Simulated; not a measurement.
# C₃H₅Si+: an energy map over two coordinates

Aim: map the energy of C₃H₅Si, SMILES C=C[Si+]=C, charge +1 over two coordinates, and find its wells, ridges and stiffness.

Program: an electronic-structure code. Level of theory: RHF/def2-TZVP. These are calculated values, not measurements.

## (1) Where the work starts

SMILES `C=C[Si+]=C`, 9 atoms, charge 1, spin multiplicity 1.

Atoms are counted from 1 here; the program's logs count them from 0.

Bond lengths: C1–C2 1.360 Å, C1–H5 1.103 Å, C1–H6 1.105 Å, C2–Si3 1.822 Å, C2–H7 1.106 Å, Si3–C4 1.720 Å, C4–H8 1.110 Å, C4–H9 1.109 Å. Angles: C2–C1–H5 123.5°, C2–C1–H6 120.0°, H5–C1–H6 116.5°, C1–C2–Si3 121.7°, C1–C2–H7 121.8°, Si3–C2–H7 116.4°, C2–Si3–C4 144.1°, Si3–C4–H8 119.2°, Si3–C4–H9 119.2°, H8–C4–H9 114.4°.

Coordinates:

```xyz
9
charge 1, multiplicity 1
C     0.6796    1.9713   -0.1504
C     0.1526    0.8136   -0.6324
Si   -0.1279   -0.6313    0.4412
C    -0.7076   -2.2506    0.4762
H     0.9693    2.1153    0.9043
H     0.8370    2.8298   -0.8272
H    -0.1286    0.6990   -1.6961
H    -1.6950   -2.4629    0.9355
H     0.0206   -3.0843    0.5489
```

This geometry comes from a loose relaxation at PBE in a small basis, which is not shown.

## (2) Geometry optimisation

input.yaml

```yaml
crystal:
  periodic: [false, false, false]
  atoms:
    - { symbol: C, position_ang: [0.679608, 1.971251, -0.150357] }
    - { symbol: C, position_ang: [0.152628, 0.813571, -0.63241] }
    - { symbol: Si, position_ang: [-0.127933, -0.631268, 0.441198] }
    - { symbol: C, position_ang: [-0.707609, -2.250558, 0.476229] }
    - { symbol: H, position_ang: [0.969303, 2.115293, 0.904285] }
    - { symbol: H, position_ang: [0.837047, 2.829847, -0.827225] }
    - { symbol: H, position_ang: [-0.128633, 0.699007, -1.696112] }
    - { symbol: H, position_ang: [-1.695043, -2.462852, 0.935471] }
    - { symbol: H, position_ang: [0.020633, -3.084301, 0.548932] }
total_charge: 1
basis:
  gaussian: { orbitals: def2-TZVP }
hamiltonian:
  xc: hf
output:
  forces: true
relax:
  f_tol: 0.003
  max_steps: 120
```

Launch:

```
> dft run input.yaml --threads 1 --pin off --max-ram 2560MiB --backend cpu --events-out ev --progress --plain --runs-dir out
```

What it wrote, shortened:

```text
Warning: RAYON_NUM_THREADS=1 ignored (pool sized by the plan → 1); use --threads N
[...]
Functional definition: HF
[...]
1227 factors; their error is unknown
[...]
mean field -11023.76583841 eV, -405.1159223849 hartree, gradient 1.1e-5 eV, S^2 0.000000; 0 other end points of the search recorded, 0 dependent functions left out
[...]
reference -11023.76583841 eV, -405.1159223849 hartree; 18, 18 occupied and 142, 142 virtual orbitals, 1227 factors
relax step   1: F+E_penalty+E_count = -11023.76583841 eV  Δ(F+E_penalty+E_count) = +0.000e0 eV  max|allowed force component| = 1.005e0 eV/Å  Δτ_max = 0.0000 Å  (57 SCF iters, accepted)
[...]
relax step   4: F+E_penalty+E_count = -11023.88811286 eV  Δ(F+E_penalty+E_count) = -1.065e-2 eV  max|allowed force component| = 9.128e-2 eV/Å  Δτ_max = 0.0240 Å  (35 SCF iters, accepted)
[...]
relax step   7: F+E_penalty+E_count = -11023.89429785 eV  Δ(F+E_penalty+E_count) = -3.775e-4 eV  max|allowed force component| = 3.200e-1 eV/Å  Δτ_max = 0.0926 Å  (35 SCF iters, accepted)
[...]
relax step  10: F+E_penalty+E_count = -11023.89790318 eV  Δ(F+E_penalty+E_count) = -5.234e-4 eV  max|allowed force component| = 4.096e-2 eV/Å  Δτ_max = 0.0254 Å  (35 SCF iters, accepted)
[...]
relax step  13: F+E_penalty+E_count = -11023.89796882 eV  Δ(F+E_penalty+E_count) = +6.698e-5 eV  max|allowed force component| = 2.201e-2 eV/Å  Δτ_max = 0.0079 Å  (36 SCF iters, rejected (line search))
[...]
relax step  14: F+E_penalty+E_count = -11023.89806011 eV  Δ(F+E_penalty+E_count) = -2.431e-5 eV  max|allowed force component| = 7.256e-3 eV/Å  Δτ_max = 0.0038 Å  (37 SCF iters, accepted)
[...]
relax step  15: F+E_penalty+E_count = -11023.89806693 eV  Δ(F+E_penalty+E_count) = -6.820e-6 eV  max|allowed force component| = 1.839e-3 eV/Å  Δτ_max = 0.0028 Å  (37 SCF iters, accepted)
1227 factors; their error is unknown
[...]
mean field -11023.89806693 eV, -405.1207816933 hartree, gradient 2.3e-5 eV, S^2 0.000000; 1 other end points of the search recorded, 0 dependent functions left out
[...]
reference -11023.89806693 eV, -405.1207816933 hartree; 18, 18 occupied and 142, 142 virtual orbitals, 1227 factors
Total energy: -11023.89806693 eV, -405.1207816933 hartree
Atom 0 at     0.657633     1.899566    -0.134647 Å, force     0.000277     0.000840     0.000063 eV/Å
Atom 1 at     0.132943     0.826285    -0.733899 Å, force     0.000041    -0.000555     0.000406 eV/Å
Atom 2 at    -0.189787    -0.655928     0.214898 Å, force     0.000169     0.000684    -0.000624 eV/Å
Atom 3 at    -0.674288    -2.215756     0.567202 Å, force    -0.000174    -0.001839     0.000701 eV/Å
Atom 4 at     0.904203     1.928103     0.911350 Å, force    -0.000116    -0.000478     0.000125 eV/Å
Atom 5 at     0.856941     2.796793    -0.693643 Å, force    -0.000266    -0.000073     0.000002 eV/Å
Atom 6 at    -0.102530     0.830340    -1.783048 Å, force    -0.000053    -0.000158    -0.000206 eV/Å
Atom 7 at    -1.635938    -2.400061     1.016079 Å, force     0.000462     0.000864    -0.000264 eV/Å
Atom 8 at     0.050823    -3.009352     0.635721 Å, force    -0.000339     0.000715    -0.000202 eV/Å
Dipole moment:     0.093294     0.241314     0.026497 e Å
```

Wall time 64 s (1 thread of Arm Neoverse V1, shared host); peak memory 0.31 GiB.

The steps of the relaxation:

| step | energy from step 1 (eV) | largest force component (eV/Å) |
| --- | --- | --- |
| 1 | 0.0000 | 1.0054 |
| 2 | -0.1116 | 0.3121 |
| 3 | -0.1108 | 0.4139 |
| 4 | -0.1223 | 0.0913 |
| 5 | -0.1255 | 0.1297 |
| 6 | -0.1281 | 0.2144 |
| 7 | -0.1285 | 0.3200 |
| 8 | -0.1307 | 0.1971 |
| 9 | -0.1315 | 0.1123 |
| 10 | -0.1321 | 0.0410 |
| 11 | -0.1321 | 0.0348 |
| 12 | -0.1322 | 0.0271 |
| 13 | -0.1321 | 0.0220 |
| 14 | -0.1322 | 0.0073 |
| 15 | -0.1322 | 0.0018 |

Bonds that changed most:

| bond | before (Å) | after (Å) | change (Å) |
| --- | --- | --- | --- |
| Si3–C4 | 1.720 | 1.671 | -0.049 |
| C2–Si3 | 1.822 | 1.789 | -0.033 |
| C4–H8 | 1.110 | 1.077 | -0.032 |
| C4–H9 | 1.109 | 1.077 | -0.032 |
| C2–H7 | 1.106 | 1.075 | -0.031 |
| C1–H6 | 1.105 | 1.076 | -0.029 |
| C1–H5 | 1.103 | 1.075 | -0.028 |
| C1–C2 | 1.360 | 1.337 | -0.024 |

## (3) The grid

The axes are (1) angle C2–Si3–C4 (carried through 180): 13 values from 140.0 to 220.0 °; (2) change of the bonds Si3–C2, Si3–C4, all alike: 13 values from −0.190 to 0.294 Å.

Nothing else is relaxed (all other coordinates rigid). Energies count from the relaxed molecule at the same level. Points are written as (first, second).

Of the runs on the grid, 3 are shown in the steps below; the others differ only in the two coordinates.

## (4) Grid point (160.0°, 0.012 Å)

input.yaml

```yaml
crystal:
  periodic: [false, false, false]
  atoms:
    - { symbol: C, position_ang: [0.661897, 1.909987, -0.132422] }
    - { symbol: C, position_ang: [0.137138, 0.838856, -0.735446] }
    - { symbol: Si, position_ang: [-0.189787, -0.655928, 0.214898] }
    - { symbol: C, position_ang: [-0.676328, -2.226216, 0.574954] }
    - { symbol: H, position_ang: [0.907355, 1.935232, 0.913922] }
    - { symbol: H, position_ang: [0.862409, 2.808748, -0.688517] }
    - { symbol: H, position_ang: [-0.097198, 0.846205, -1.784832] }
    - { symbol: H, position_ang: [-1.63737, -2.409822, 1.025419] }
    - { symbol: H, position_ang: [0.049389, -3.019119, 0.645061] }
total_charge: 1
basis:
  gaussian: { orbitals: def2-TZVP }
hamiltonian:
  xc: hf
output:
  forces: true
```

Launch:

```
> dft run input.yaml --threads 1 --pin off --max-ram 2560MiB --backend cpu --events-out ev --progress --plain --runs-dir out
```

What it wrote, shortened:

```text
Warning: RAYON_NUM_THREADS=1 ignored (pool sized by the plan → 1); use --threads N
[...]
[... 1 set-up line as earlier in the session ...]
[...]
1227 factors; their error is unknown
[...]
mean field -11023.89344328 eV, -405.1206117770 hartree, gradient 1.1e-5 eV, S^2 0.000000; 0 other end points of the search recorded, 0 dependent functions left out
[...]
reference -11023.89344328 eV, -405.1206117770 hartree; 18, 18 occupied and 142, 142 virtual orbitals, 1227 factors
Total energy: -11023.89344328 eV, -405.1206117770 hartree
Atom 0 at     0.661897     1.909987    -0.132422 Å, force    -0.013229    -0.047488     0.017798 eV/Å
Atom 1 at     0.137138     0.838856    -0.735446 Å, force    -0.040426    -0.179279     0.107658 eV/Å
Atom 2 at    -0.189787    -0.655928     0.214898 Å, force    -0.061782    -0.173691     0.003934 eV/Å
Atom 3 at    -0.676328    -2.226216     0.574954 Å, force     0.109922     0.379511    -0.122875 eV/Å
Atom 4 at     0.907355     1.935232     0.913922 Å, force    -0.000551    -0.000378    -0.001983 eV/Å
Atom 5 at     0.862409     2.808748    -0.688517 Å, force    -0.003521    -0.004860    -0.006633 eV/Å
Atom 6 at    -0.097198     0.846205    -1.784832 Å, force    -0.004810    -0.017266     0.006201 eV/Å
Atom 7 at    -1.637370    -2.409822     1.025419 Å, force     0.000158     0.024498    -0.000405 eV/Å
Atom 8 at     0.049389    -3.019119     0.645061 Å, force     0.014239     0.018953    -0.003695 eV/Å
Dipole moment:     0.089212     0.231161     0.024678 e Å
```

It took 4.6 s on 1 thread of Arm Neoverse V1, shared host; peak memory 0.29 GiB.

Energy on the map's scale: 0.45 kJ/mol.

## (5) The run at (173.3°, −0.190 Å)

input.yaml

```yaml
crystal:
  periodic: [false, false, false]
  atoms:
    - { symbol: C, position_ang: [0.686336, 1.732396, 0.262738] }
    - { symbol: C, position_ang: [0.162715, 0.74528, -0.470581] }
    - { symbol: Si, position_ang: [-0.189787, -0.655928, 0.214898] }
    - { symbol: C, position_ang: [-0.569835, -2.004901, 0.693349] }
    - { symbol: H, position_ang: [0.890472, 1.640092, 1.31418] }
    - { symbol: H, position_ang: [0.928384, 2.679582, -0.186114] }
    - { symbol: H, position_ang: [-0.029478, 0.870017, -1.521142] }
    - { symbol: H, position_ang: [-1.508355, -2.160176, 1.198622] }
    - { symbol: H, position_ang: [0.178322, -2.769708, 0.818273] }
total_charge: 1
basis:
  gaussian: { orbitals: def2-TZVP }
hamiltonian:
  xc: hf
output:
  forces: true
```

Launch:

```
> dft run input.yaml --threads 1 --pin off --max-ram 2560MiB --backend cpu --events-out ev --progress --plain --runs-dir out
```

What it wrote, shortened:

```text
Warning: RAYON_NUM_THREADS=1 ignored (pool sized by the plan → 1); use --threads N
[...]
[... 1 set-up line as earlier in the session ...]
[...]
1227 factors; their error is unknown
[...]
mean field -11022.41474112 eV, -405.0662704751 hartree, gradient 1.1e-5 eV, S^2 0.000000; 0 other end points of the search recorded, 0 dependent functions left out
[...]
reference -11022.41474112 eV, -405.0662704751 hartree; 18, 18 occupied and 142, 142 virtual orbitals, 1227 factors
Total energy: -11022.41474112 eV, -405.0662704751 hartree
Atom 0 at     0.686336     1.732396     0.262738 Å, force     0.206904     0.643643    -0.116735 eV/Å
Atom 1 at     0.162715     0.745280    -0.470581 Å, force     1.289886     5.460638    -3.042661 eV/Å
Atom 2 at    -0.189787    -0.655928     0.214898 Å, force     1.175257     3.762991    -0.816450 eV/Å
Atom 3 at    -0.569835    -2.004901     0.693349 Å, force    -2.504240    -9.500533     4.133603 eV/Å
Atom 4 at     0.890472     1.640092     1.314180 Å, force     0.003516    -0.018749     0.045484 eV/Å
Atom 5 at     0.928384     2.679582    -0.186114 Å, force     0.038539     0.057131     0.079849 eV/Å
Atom 6 at    -0.029478     0.870017    -1.521142 Å, force     0.106830     0.341386    -0.075267 eV/Å
Atom 7 at    -1.508355    -2.160176     1.198622 Å, force    -0.036008    -0.417269    -0.131416 eV/Å
Atom 8 at     0.178322    -2.769708     0.818273 Å, force    -0.280685    -0.329238    -0.076408 eV/Å
Dipole moment:     0.165481     0.450932     0.009568 e Å
```

Run time: 3.8 s. Hardware: 1 thread of Arm Neoverse V1, shared host; peak memory 0.29 GiB.

That is 143 kJ/mol from the zero.

## (6) Grid point (140.0°, 0.173 Å)

input.yaml

```yaml
crystal:
  periodic: [false, false, false]
  atoms:
    - { symbol: C, position_ang: [0.556098, 1.965056, -0.693057] }
    - { symbol: C, position_ang: [0.042841, 0.795043, -1.085447] }
    - { symbol: Si, position_ang: [-0.189787, -0.655928, 0.214898] }
    - { symbol: C, position_ang: [-0.799192, -2.394248, 0.297686] }
    - { symbol: H, position_ang: [0.857349, 2.165913, 0.319181] }
    - { symbol: H, position_ang: [0.689267, 2.768477, -1.395906] }
    - { symbol: H, position_ang: [-0.2488, 0.626196, -2.106532] }
    - { symbol: H, position_ang: [-1.791028, -2.60799, 0.659359] }
    - { symbol: H, position_ang: [-0.104134, -3.21694, 0.279039] }
total_charge: 1
basis:
  gaussian: { orbitals: def2-TZVP }
hamiltonian:
  xc: hf
output:
  forces: true
```

Launch:

```
> dft run input.yaml --threads 1 --pin off --max-ram 2560MiB --backend cpu --events-out ev --progress --plain --runs-dir out
```

What it wrote, shortened:

```text
Warning: RAYON_NUM_THREADS=1 ignored (pool sized by the plan → 1); use --threads N
[...]
[... 1 set-up line as earlier in the session ...]
[...]
1227 factors; their error is unknown
[...]
mean field -11023.38655776 eV, -405.1019840777 hartree, gradient 1.6e-5 eV, S^2 0.000000; 0 other end points of the search recorded, 0 dependent functions left out
[...]
reference -11023.38655776 eV, -405.1019840777 hartree; 18, 18 occupied and 142, 142 virtual orbitals, 1227 factors
Total energy: -11023.38655776 eV, -405.1019840777 hartree
Atom 0 at     0.556098     1.965056    -0.693057 Å, force    -0.187641    -0.654496     0.221668 eV/Å
Atom 1 at     0.042841     0.795043    -1.085447 Å, force    -0.167001    -1.213231     1.206237 eV/Å
Atom 2 at    -0.189787    -0.655928     0.214898 Å, force    -0.435501    -0.668605    -0.870841 eV/Å
Atom 3 at    -0.799192    -2.394248     0.297686 Å, force     0.655232     2.566978    -1.210144 eV/Å
Atom 4 at     0.857349     2.165913     0.319181 Å, force    -0.006371    -0.007923    -0.015592 eV/Å
Atom 5 at     0.689267     2.768477    -1.395906 Å, force    -0.033614    -0.057877    -0.054734 eV/Å
Atom 6 at    -0.248800     0.626196    -2.106532 Å, force    -0.039980    -0.173939     0.102554 eV/Å
Atom 7 at    -1.791028    -2.607990     0.659359 Å, force     0.056349     0.123135     0.321784 eV/Å
Atom 8 at    -0.104134    -3.216940     0.279039 Å, force     0.158526     0.085957     0.299068 eV/Å
Dipole moment:    -0.051501    -0.177862     0.057215 e Å
```

It took 4.2 s on 1 thread of Arm Neoverse V1, shared host; peak memory 0.28 GiB.

Energy on the map's scale: 49 kJ/mol.

## (7) The map

169 points were computed. Energies in kJ/mol, from the relaxed molecule at the same level:

| change of the bonds Si3–C2, Si3–C4, all alike (Å) ↓, angle C2–Si3–C4 (carried through 180) (°) → | 140.0 | 146.7 | 153.3 | 160.0 | 166.7 | 173.3 | 180.0 | 186.7 | 193.3 | 200.0 | 206.7 | 213.3 | 220.0 |
| --- | --- | --- | --- | --- | --- | --- | --- | --- | --- | --- | --- | --- | --- |
| 0.294 | 125 | 137 | 148 | 160 | 171 | 180 | 188 | 194 | 196 | 196 | 193 | 187 | 180 |
| 0.254 | 98 | 108 | 118 | 127 | 137 | 145 | 152 | 157 | 159 | 160 | 158 | 155 | 149 |
| 0.213 | 72 | 80 | 88 | 96 | 103 | 110 | 116 | 121 | 124 | 125 | 125 | 123 | 120 |
| 0.173 | 49 | 55 | 61 | 67 | 74 | 79 | 85 | 89 | 92 | 94 | 95 | 95 | 94 |
| 0.133 | 30 | 34 | 38 | 43 | 47 | 52 | 57 | 61 | 64 | 67 | 69 | 71 | 72 |
| 0.092 | 15 | 16 | 19 | 22 | 25 | 29 | 33 | 37 | 40 | 44 | 47 | 51 | 54 |
| 0.052 | 6 | 5 | 6 | 8 | 10 | 12 | 16 | 19 | 23 | 28 | 32 | 37 | 42 |
| 0.012 | 4 | 2 | 1 | 0 | 1 | 3 | 6 | 10 | 14 | 19 | 25 | 31 | 38 |
| −0.029 | 12 | 7 | 4 | 3 | 2 | 3 | 6 | 9 | 14 | 19 | 26 | 34 | 43 |
| −0.069 | 30 | 24 | 19 | 16 | 14 | 15 | 16 | 20 | 25 | 31 | 39 | 48 | 60 |
| −0.110 | 63 | 55 | 48 | 43 | 41 | 40 | 42 | 45 | 50 | 57 | 66 | 77 | 90 |
| −0.150 | 112 | 101 | 93 | 87 | 83 | 82 | 83 | 86 | 91 | 99 | 109 | 122 | 137 |
| −0.190 | 180 | 167 | 157 | 150 | 145 | 143 | 144 | 147 | 153 | 161 | 172 | 186 | 203 |

The largest force on an atom (eV/Å) at each point:

```tsv
change of the bonds Si3–C2, Si3–C4, all alike (Å) ↓, angle C2–Si3–C4 (carried through 180) (°) →	140.0	146.7	153.3	160.0	166.7	173.3	180.0	186.7	193.3	200.0	206.7	213.3	220.0
0.294	3.8	4.1	4.3	4.6	4.8	5.0	5.3	5.5	5.6	5.7	5.8	5.8	5.7
0.254	3.6	3.9	4.2	4.4	4.7	4.9	5.1	5.3	5.4	5.5	5.5	5.5	5.4
0.213	3.3	3.6	3.9	4.2	4.4	4.6	4.8	5.0	5.1	5.2	5.2	5.1	5.1
0.173	2.9	3.2	3.5	3.8	4.0	4.2	4.4	4.5	4.7	4.7	4.7	4.7	4.6
0.133	2.4	2.7	3.0	3.2	3.5	3.7	3.9	4.0	4.1	4.1	4.2	4.1	4.0
0.092	1.6	1.9	2.2	2.5	2.7	2.9	3.1	3.3	3.4	3.4	3.4	3.4	3.3
0.052	0.8	1.0	1.3	1.6	1.8	2.0	2.2	2.4	2.5	2.5	2.6	2.6	2.6
0.012	0.7	0.4	0.2	0.4	0.7	0.9	1.1	1.3	1.5	1.6	1.7	1.9	2.0
−0.029	2.1	1.7	1.4	1.1	0.9	0.8	0.8	1.0	1.2	1.4	1.7	1.9	2.2
−0.069	3.9	3.5	3.1	2.9	2.6	2.5	2.4	2.4	2.5	2.7	2.9	3.2	3.5
−0.110	6.1	5.7	5.4	5.1	4.9	4.7	4.7	4.7	4.7	4.8	5.0	5.3	5.6
−0.150	8.8	8.4	8.1	7.8	7.6	7.4	7.3	7.3	7.4	7.5	7.7	7.9	8.2
−0.190	12.0	11.6	11.3	11.0	10.8	10.7	10.6	10.6	10.6	10.7	10.9	11.1	11.5
```

## (8) Summary of results

```
                       quantity                                                                            value
                   lowest point                                                   (160.0°, 0.012 Å), 0.45 kJ/mol
         highest computed point                                  (220.0°, −0.190 Å), 203 kJ/mol above the lowest
largest force on an atom (eV/Å)  0.2 at (153.3°, 0.012 Å) to 12.0 at (140.0°, −0.190 Å); 0.4 at the lowest point
        time for the whole task                                                  14 min on 1 thread, shared host
```

What this shows: The lowest computed point is at (160.0°, 0.012 Å), 0.45 kJ/mol from the relaxed molecule at the same level. The grid is coarse, so the true minimum lies between grid points and may sit elsewhere than the lowest one. No other kind of well shows on this grid. The highest computed point, (220.0°, −0.190 Å), lies 203 kJ/mol above the lowest. Round the minimum the valley is somewhat tilted: raising the first coordinate shifts the best value of the second coordinate downwards (coupling k₁₂/√(k₁₁k₂₂) about 0.4).
